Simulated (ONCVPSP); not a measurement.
# Pseudopotential generation for indium: ONCV, LDA (Perdew-Wang 92)

Aim: build the potential from the settings below, then test how well it stands in for the atom: other configurations, scattering, ghost states and the plane-wave cutoff that it needs.

Program: ONCVPSP 4.0.1. Reference atom: LDA (Perdew-Wang 92), scalar-relativistic, spherical and spin-unpolarised. All values are calculated.

## 1. Settings

Typed settings, in words:

* element: indium (In, Z = 49)
* type: optimised norm-conserving Vanderbilt (ONCV)
* frozen core: [Ar] 3d10
* valence charge: 21
* reference configuration: 4s2 4p6 4d10 5s2 5p1
* partial waves: 4s+5s: rc 1.25 bohr, ncon 4, nbas 8, qcut 7.7 1/bohr, 2 projectors; 4p+5p: rc 1.70 bohr, ncon 5, nbas 9, qcut 8.1 1/bohr, 2 projectors; 4d: rc 1.05 bohr, ncon 4, nbas 8, qcut 10.6 1/bohr, local
* local potential: the d channel
* core correction: polynomial model core, fcfact 0.4

The nodes and maxima of the atom's own shells, from an earlier all-electron run, set the scale for the radii.

All-electron outer shells of the reference configuration (LDA (PZ), scalar-relativistic, ld1.x):

```json
{"shell": "3p", "level (eV)": "-648.74", "outermost node (bohr)": "0.14", "outermost maximum (bohr)": "0.31"}
{"shell": "3d", "level (eV)": "-433.01", "outermost node (bohr)": "–", "outermost maximum (bohr)": "0.26"}
{"shell": "4s", "level (eV)": "-119.46", "outermost node (bohr)": "0.41", "outermost maximum (bohr)": "0.77"}
{"shell": "4p", "level (eV)": "-78.05", "outermost node (bohr)": "0.42", "outermost maximum (bohr)": "0.82"}
{"shell": "4d", "level (eV)": "-18.71", "outermost node (bohr)": "0.40", "outermost maximum (bohr)": "0.94"}
{"shell": "5s", "level (eV)": "-8.49", "outermost node (bohr)": "1.02", "outermost maximum (bohr)": "2.13"}
{"shell": "5p", "level (eV)": "-2.70", "outermost node (bohr)": "1.14", "outermost maximum (bohr)": "2.85"}
```

## 2. Generating the potential

In.dat reads:

```
# ATOM AND REFERENCE CONFIGURATION
# atsym  z   nc   nv     iexc    psfile
  In 49.00    6    5  -001012      upf
#
#   n    l    f
    1    0    2.00
    2    0    2.00
    2    1    6.00
    3    0    2.00
    3    1    6.00
    3    2   10.00
    4    0    2.00
    4    1    6.00
    4    2   10.00
    5    0    2.00
    5    1    1.00
#
# PSEUDOPOTENTIAL AND OPTIMIZATION
# lmax
    2
#
#   l,   rc,      ep,       ncon, nbas, qcut
    0    1.25    0.00    4    8    7.70
    1    1.70    0.00    5    9    8.10
    2    1.05    0.00    4    8   10.60
#
# LOCAL POTENTIAL
# lloc, lpopt,  rc(5),   dvloc0
    2    5    1.05    0.00
#
# VANDERBILT-KLEINMAN-BYLANDER PROJECTORs
# l, nproj, debl
    0    2    4.00
    1    2    1.70
    2    0    0.70
#
# MODEL CORE CHARGE
# icmod, fcfact, rcfact
    1    0.40    0.00
#
# LOG DERIVATIVE ANALYSIS
# epsh1, epsh2, depsh
   -6.00    5.00    0.04
#
# OUTPUT GRID
# rlmax, drl
    6.00    0.01
#
# TEST CONFIGURATIONS
# ncnf
    4
# nvcnf
#   n    l    f
    5
    4    0    2.00
    4    1    6.00
    4    2   10.00
    5    0    2.00
    5    1    0.00
#
    5
    4    0    2.00
    4    1    6.00
    4    2   10.00
    5    0    1.00
    5    1    0.00
#
    5
    4    0    2.00
    4    1    6.00
    4    2   10.00
    5    0    0.00
    5    1    0.00
#
    5
    4    0    1.00
    4    1    6.00
    4    2   10.00
    5    0    2.00
    5    1    1.00
#
```

Started as:

```
$ oncvpsp.x < In.dat > In.out
```

Output in In.out (without the consistency checks and plot data):

```text
ONCVPSP  (Optimized Norm-Conservinng Vanderbilt PSeudopotential)
scalar-relativistic version 4.0.1

#   n    l    f        energy (Ha)
    1    0    2.00    -1.0187332E+03
    2    0    2.00    -1.5256709E+02
    2    1    6.00    -1.3702277E+02
    3    0    2.00    -2.8931181E+01
    3    1    6.00    -2.3840476E+01
    3    2   10.00    -1.5912643E+01
    4    0    2.00    -4.3903327E+00
    4    1    6.00    -2.8683547E+00
    4    2   10.00    -6.8785574E-01
    5    0    2.00    -3.1170944E-01
    5    1    1.00    -9.9150108E-02

Reference configufation results
  iterations    23
  all-electron total energy (Ha)   -5.87644709D+03

Begin loop to  construct optimized pseudo wave functions
and semi-local pseudopoentials for all angular momenta

Calculating optimized projector #   1

 for l=   0

    Fraction of norm inside rc  0.910671
    Optimizing pswf for qcut=   7.68 a_B^-1,  ecut=  29.52 Ha
    Residual kinetic energy error=  7.37D-04 Ha

    Energy error per electron        Cutoff
         Ha          eV             Ha
         0.01000     0.27211       22.08
         0.00100     0.02721       28.70
         0.00010     0.00272      100.96
         0.00001     0.00027      124.85

Calculating optimized projector #   2

 for l=   0

    Fraction of norm inside rc  0.046534
    Optimizing pswf for qcut=   7.68 a_B^-1,  ecut=  29.52 Ha
    Residual kinetic energy error=  3.54D-04 Ha

    Energy error per electron        Cutoff
         Ha          eV             Ha
         0.01000     0.27211       18.22
         0.00100     0.02721       26.29
         0.00010     0.00272       45.87
         0.00001     0.00027      121.21

Calculating optimized projector #   1

 for l=   1

    Fraction of norm inside rc  0.975447
    Optimizing pswf for qcut=   8.10 a_B^-1,  ecut=  32.82 Ha
    Residual kinetic energy error=  5.42D-07 Ha

    Energy error per electron        Cutoff
         Ha          eV             Ha
         0.01000     0.27211       18.05
         0.00100     0.02721       22.59
         0.00010     0.00272       26.43
         0.00001     0.00027       29.38

Calculating optimized projector #   2

 for l=   1

    Fraction of norm inside rc  0.047485
    Optimizing pswf for qcut=   8.10 a_B^-1,  ecut=  32.82 Ha
    Residual kinetic energy error=  4.51D-07 Ha

    Energy error per electron        Cutoff
         Ha          eV             Ha
         0.01000     0.27211       12.37
         0.00100     0.02721       17.63
         0.00010     0.00272       21.89
         0.00001     0.00027       25.52

Calculating optimized projector #   1

 for l=   2

    Fraction of norm inside rc  0.458838
    Optimizing pswf for qcut=  10.61 a_B^-1,  ecut=  56.29 Ha
    Residual kinetic energy error=  2.22D-05 Ha

    Energy error per electron        Cutoff
         Ha          eV             Ha
         0.01000     0.27211       33.41
         0.00100     0.02721       42.97
         0.00010     0.00272       50.90
         0.00001     0.00027       71.57

Construct Vanderbilt / Kleinmman-Bylander projectors

B matrix Hermiticity error, ll=   0
   1   2    6.6973E-04

  Orthonormal projector coefficients  1.4723E+01  2.8714E+00

B matrix Hermiticity error, ll=   1
   1   2    2.6559E-04

  Orthonormal projector coefficients  5.8718E+00  9.1608E-01

Model core correction analysis
  based on d2Exc/dn_idn_j

d2excae - all-electron derivatives

   -3.200888D-02   -2.938416D-02   -2.127333D-02   -2.101117D-03
   -9.096653D-04
   -2.938424D-02   -2.784520D-02   -2.137396D-02   -2.272154D-03
   -8.888082D-04
   -2.127347D-02   -2.137404D-02   -1.892431D-02   -2.836320D-03
   -8.886795D-04
   -2.101140D-03   -2.272168D-03   -2.836346D-03   -1.327700D-03
   -3.701931D-04
   -9.096799D-04   -8.888183D-04   -8.886908D-04   -3.701973D-04
   -1.120433D-04

d2excps - pseudofunction derivatives with no core correction

   -4.060455D-02   -3.535792D-02   -2.398438D-02   -2.975396D-03
   -1.223914D-03
   -3.535829D-02   -3.276159D-02   -2.408966D-02   -2.839558D-03
   -1.135141D-03
   -2.398465D-02   -2.408980D-02   -2.087088D-02   -3.027513D-03
   -9.963036D-04
   -2.975542D-03   -2.839595D-03   -3.027541D-03   -1.412798D-03
   -3.994775D-04
   -1.223958D-03   -1.135161D-03   -9.963163D-04   -3.994817D-04
   -1.242251D-04

rms 2nd derivative error    2.865439E-03

Polynomial model core charge

d2excps - pseudofunction derivatives with core correction

   -2.933506D-02   -2.795221D-02   -2.097357D-02   -1.947643D-03
   -8.615454D-04
   -2.795223D-02   -2.735096D-02   -2.170735D-02   -2.192050D-03
   -8.776236D-04
   -2.097365D-02   -2.170741D-02   -1.971300D-02   -2.780928D-03
   -8.882344D-04
   -1.947656D-03   -2.192061D-03   -2.780954D-03   -1.316443D-03
   -3.669331D-04
   -8.615552D-04   -8.776322D-04   -8.882458D-04   -3.669373D-04
   -1.116716D-04

rms 2nd derivative error    7.096445E-04

Pseudoatom total energy -191.273577

Diagnostic tests using Vanderbilt-Kleinman-Bylander pseudopotentials
  1 or more projectors used as specified by nproj input data

   l    rcore       rmatch      e in        delta e   norm test  slope test

   0   1.2537708   1.2918380  -4.3903327   0.0000015   1.0002472   1.0002448
   0   1.2537708   1.2918380  -0.3117094   0.0000136   1.0000842   1.0000702

   1   1.7010425   1.7526899  -2.8683547   0.0000058   1.0002154   1.0002048
   1   1.7010425   1.7526899  -0.0991501   0.0000035   1.0000394   1.0000291

   2   1.0540876   1.0860920  -0.6878557   0.0000063   1.0000059   1.0000130

 Testing for bound ghosts
   n   l    E NL Schr. Eq   E Basis Diag.   E Cutoff

   1   0       -4.390331       -4.390329    167.91
   2   0       -0.311696       -0.178214    167.91

   2   1       -2.868349       -2.868341    137.51
   3   1       -0.099147       -0.025011    137.51

 Testing for highly-localized positive-energy ghosts
       l    <radius>/rc     E Basis Diag.   E Cutoff

Test configuration 0

   n   l     f        eae           eps        diff
   1   0  2.0000-1018.73317002
   2   0  2.0000 -152.56709175
   2   1  6.0000 -137.02277039
   3   0  2.0000  -28.93118056
   3   1  6.0000  -23.84047632
   3   2 10.0000  -15.91264347
   4   0  2.0000   -4.39033271   -4.39033118    1.54D-06
   4   1  6.0000   -2.86835474   -2.86834895    5.78D-06
   4   2 10.0000   -0.68785574   -0.68784944    6.30D-06
   5   0  2.0000   -0.31170944   -0.31169589    1.36D-05
   5   1  1.0000   -0.09915011   -0.09914661    3.49D-06

    Total energies and differences
      AE_ref= -5.87644709D+03  AE_tst= -5.87644709D+03  dif=  0.00D+00
      PS_ref= -1.91273577D+02  PS_tst= -1.91273577D+02  dif= -1.25D-12
      PSP excitation error=  1.25D-12

Test configuration 1

   n   l     f        eae           eps        diff
   1   0  2.0000-1019.01264855
   2   0  2.0000 -152.84497095
   2   1  6.0000 -137.30084937
   3   0  2.0000  -29.20893365
   3   1  6.0000  -24.11824509
   3   2 10.0000  -16.19032424
   4   0  2.0000   -4.66820987   -4.66829616   -8.63D-05
   4   1  6.0000   -3.14633634   -3.14637654   -4.02D-05
   4   2 10.0000   -0.96492445   -0.96492730   -2.85D-06
   5   0  2.0000   -0.56235189   -0.56233744    1.44D-05

    Total energies and differences
      AE_ref= -5.87644709D+03  AE_tst= -5.87624171D+03  dif=  2.05D-01
      PS_ref= -1.91273577D+02  PS_tst= -1.91068153D+02  dif=  2.05D-01
      PSP excitation error= -4.47D-05

Test configuration 2

   n   l     f        eae           eps        diff
   1   0  2.0000-1019.40825158
   2   0  2.0000 -153.23585526
   2   1  6.0000 -137.69202763
   3   0  2.0000  -29.60032139
   3   1  6.0000  -24.50962038
   3   2 10.0000  -16.58139384
   4   0  2.0000   -5.05944798   -5.06031679   -8.69D-04
   4   1  6.0000   -3.53737936   -3.53774996   -3.71D-04
   4   2 10.0000   -1.35093552   -1.35092645    9.07D-06
   5   0  1.0000   -0.88648238   -0.88654344   -6.11D-05

    Total energies and differences
      AE_ref= -5.87644709D+03  AE_tst= -5.87551938D+03  dif=  9.28D-01
      PS_ref= -1.91273577D+02  PS_tst= -1.90345681D+02  dif=  9.28D-01
      PSP excitation error= -1.87D-04

Test configuration 3

psatom: WARNING lschvkbb convergence error n,l,iter=   3   1   5
ea(ii),et,emin,emax -1.175373E-01 -1.292910E-01 -1.292910E-01 -1.292910E-01
run_config: WARNING for fully non-local PS atom, stg. 1
 WARNING no output for configuration 4

Test configuration 4

   n   l     f        eae           eps        diff
   1   0  2.0000-1019.46708309
   2   0  2.0000 -153.25857596
   2   1  6.0000 -137.71694532
   3   0  2.0000  -29.61407160
   3   1  6.0000  -24.52319749
   3   2 10.0000  -16.59432131
   4   0  1.0000   -4.99033445   -5.00103015   -1.07D-02
   4   1  6.0000   -3.45240883   -3.45836977   -5.96D-03
   4   2 10.0000   -1.22311794   -1.22228832    8.30D-04
   5   0  2.0000   -0.65595652   -0.65659602   -6.40D-04
   5   1  1.0000   -0.38355339   -0.38373993   -1.87D-04

    Total energies and differences
      AE_ref= -5.87644709D+03  AE_tst= -5.87176626D+03  dif=  4.68D+00
      PS_ref= -1.91273577D+02  PS_tst= -1.86585693D+02  dif=  4.69D+00
      PSP excitation error= -7.06D-03
```

Wall time 4.4 s (1 thread, shared host).

All-electron and pseudo partial waves u(r) = r·R(r), from the program's wave files:

| r (bohr) | 4s AE | 4s PS | 4p AE | 4p PS |
| --- | --- | --- | --- | --- |
| 0.085 | 0.4676 | 0.1437 | 0.3771 | 0.0345 |
| 0.170 | -0.2224 | 0.2917 | -0.3278 | 0.1329 |
| 0.255 | -0.7131 | 0.4473 | -0.6581 | 0.2822 |
| 0.340 | -0.4808 | 0.6100 | -0.4295 | 0.4628 |
| 0.425 | 0.0748 | 0.7726 | 0.0419 | 0.6521 |
| 0.510 | 0.6170 | 0.9220 | 0.5103 | 0.8282 |
| 0.595 | 1.0028 | 1.0431 | 0.8655 | 0.9728 |
| 0.680 | 1.2114 | 1.1243 | 1.0836 | 1.0737 |
| 0.765 | 1.2737 | 1.1593 | 1.1810 | 1.1252 |
| 0.850 | 1.2356 | 1.1467 | 1.1889 | 1.1289 |
| 0.935 | 1.1373 | 1.0884 | 1.1368 | 1.0909 |
| 1.020 | 1.0097 | 0.9916 | 1.0496 | 1.0212 |
| 1.105 | 0.8735 | 0.8699 | 0.9451 | 0.9305 |
| 1.190 | 0.7414 | 0.7411 | 0.8355 | 0.8295 |
| 1.275 | 0.6201 | 0.6199 | 0.7284 | 0.7265 |
| 1.360 | 0.5128 | 0.5127 | 0.6283 | 0.6279 |
| 1.445 | 0.4203 | 0.4202 | 0.5374 | 0.5373 |
| 1.530 | 0.3421 | 0.3420 | 0.4566 | 0.4565 |
| 1.615 | 0.2767 | 0.2767 | 0.3858 | 0.3857 |
| 1.700 | 0.2228 | 0.2227 | 0.3245 | 0.3245 |
| 1.785 | 0.1787 | 0.1786 | 0.2720 | 0.2720 |
| 1.870 | 0.1428 | 0.1428 | 0.2273 | 0.2273 |
| 1.955 | 0.1139 | 0.1138 | 0.1895 | 0.1894 |
| 2.040 | 0.0905 | 0.0905 | 0.1576 | 0.1576 |
| 2.125 | 0.0718 | 0.0718 | 0.1308 | 0.1308 |
| 2.210 | 0.0569 | 0.0569 | 0.1085 | 0.1084 |

Densities times 4π (e/bohr³); a dash where the program caps the true core:

| r (bohr) | pseudo valence | true core | model core |
| --- | --- | --- | --- |
| 0.085 | 7.34 | – | 444.2 |
| 0.255 | 16.09 | – | 354.9 |
| 0.425 | 29.81 | 193.2 | 147.7 |
| 0.595 | 37.18 | 23.88 | 23.87 |
| 0.765 | 32.63 | 2.53 | 2.53 |
| 0.935 | 22.11 | 0.2595 | 0.2595 |
| 1.105 | 12.77 | 0.02715 | 0.02715 |
| 1.275 | 6.915 | 0.002937 | 0.002937 |
| 1.445 | 3.777 | 0.0003283 | 0.0003283 |
| 1.615 | 2.163 | 3.793e-05 | 3.793e-05 |
| 1.785 | 1.316 | 4.473e-06 | 4.473e-06 |
| 1.955 | 0.8501 | 5.74e-07 | 5.74e-07 |
| 2.125 | 0.5779 | 1e-07 | 1e-07 |

## 3. The configuration tests of the same run

1 test gave no usable energy difference (4s2 4p6 4d10 5s0 5p0).

Energies count from the reference configuration 4s2 4p6 4d10 5s2 5p1; the error is all-electron less pseudo.

| valence configuration | charge | ΔE all-electron (eV) | error AE − PS (meV) |
| --- | --- | --- | --- |
| 4s2 4p6 4d10 5s2 5p0 | +1 | 5.589 | -1.2 |
| 4s2 4p6 4d10 5s1 5p0 | +2 | 25.244 | -5.1 |
| 4s1 4p6 4d10 5s2 5p1 | +1 | 127.372 | -192 |

## 4. Logarithmic derivatives

Taken from the files of the generation run. The phase is arctan(r·R′/R) of the radial function R, unwrapped, with energies in Ha. A pole is an energy at which the radial function vanishes at the test radius. The pseudo phase is shifted by a multiple of π to meet the all-electron one at the reference energy. Levels narrower than the energy grid can be missing from the poles. The last column is the largest difference on the grid between −0.5 and +0.5 Ha.

| channel | radius (bohr) | reference (Ha) | poles AE | poles PS | window around the reference with phases within 0.05 rad (Ha) | largest difference near zero (rad) |
| --- | --- | --- | --- | --- | --- | --- |
| s | 1.27 | -0.31 | -3.23 | -3.23 | the whole range | 0.000 |
| p | 1.72 | -0.10 | -2.65 | -2.65 | the whole range | 0.000 |
| d | 1.07 | -0.69 | 4.04 | 3.97 | the whole range | 0.001 |

Phases (rad) along the scan:

| E (Ha) | d AE | d PS | s AE | s PS |
| --- | --- | --- | --- | --- |
| -5.96 | 1.075 | 1.071 | 0.450 | 0.449 |
| -5.40 | 1.018 | 1.013 | -0.387 | -0.387 |
| -4.84 | 0.942 | 0.937 | -1.062 | -1.062 |
| -4.28 | 0.837 | 0.832 | -1.350 | -1.350 |
| -3.72 | 0.688 | 0.683 | -1.493 | -1.493 |
| -3.16 | 0.470 | 0.464 | -1.580 | -1.580 |
| -2.60 | 0.157 | 0.152 | -1.643 | -1.643 |
| -2.04 | -0.230 | -0.233 | -1.695 | -1.695 |
| -1.48 | -0.599 | -0.600 | -1.742 | -1.742 |
| -0.92 | -0.878 | -0.879 | -1.790 | -1.790 |
| -0.36 | -1.071 | -1.071 | -1.841 | -1.841 |
| 0.20 | -1.204 | -1.204 | -1.902 | -1.902 |
| 0.76 | -1.299 | -1.300 | -1.979 | -1.979 |
| 1.32 | -1.371 | -1.372 | -2.083 | -2.083 |
| 1.88 | -1.427 | -1.428 | -2.237 | -2.238 |
| 2.44 | -1.472 | -1.474 | -2.479 | -2.482 |
| 3.00 | -1.511 | -1.514 | -2.860 | -2.868 |
| 3.56 | -1.544 | -1.548 | -3.351 | -3.364 |
| 4.12 | -1.575 | -1.579 | -3.774 | -3.789 |
| 4.68 | -1.603 | -1.608 | -4.050 | -4.064 |

## 5. Convergence and ghost test

Read off the output, the cutoffs (Ha) at which the residual kinetic energy of the hardest occupied pseudo-wave falls to 1 and 0.1 mHa per electron: 43 Ha and 101 Ha.

The program's own ghost test: no bound ghost flagged; no localised positive-energy state flagged.

Cutoff (Ha) at which the first wave of each channel reaches a given error (Ha per electron):

| error | s | p | d |
| --- | --- | --- | --- |
| 1.0e-02 | 22.1 | 18.1 | 33.4 |
| 3.2e-03 | 25.1 | 20.4 | 38.2 |
| 1.0e-03 | 28.7 | 22.6 | 43.0 |
| 3.2e-04 | 55.9 | 24.8 | 47.2 |
| 1.0e-04 | 101.0 | 26.4 | 50.9 |
| 3.2e-05 | 113.2 | 28.1 | 54.9 |
| 1.0e-05 | 124.8 | 29.4 | 71.6 |

## 6. Summary of results

| quantity | value |
| --- | --- |
| cutoffs for 1 and 0.1 mHa per electron, occupied waves | 43 Ha and 101 Ha |
| bound ghosts | none found |
| GHOST(+) flags | none at low energy |
| largest test error (AE − PS) | -192 meV, for 4s1 4p6 4d10 5s2 5p1 (1 test unsolved) |
| largest phase difference near zero energy, channels read | 0.001 rad |
| rms error of d²Exc/dn², without and with the model core | 2.87 and 0.71 mHa |

By total energies transferability is fair for so large an energy: the largest error is 192 meV on 127.4 eV, for 4s1 4p6 4d10 5s2 5p1. That test lies far up in energy; among those under 40 eV, nearer to bonding, the largest error is 5.1 meV. Of the tests 1 gave no usable energy difference, which is a warning in itself. The potential is hard: the looser tolerance needs 43 Ha. At the looser tolerance the 4d wave is the slowest; 4s needs 29 Ha. The program's ghost test flags no bound state. Near zero energy the phases of the channels with partial waves agree within 0.001 rad. These are tests on the free atom; a crystal test is still owed.
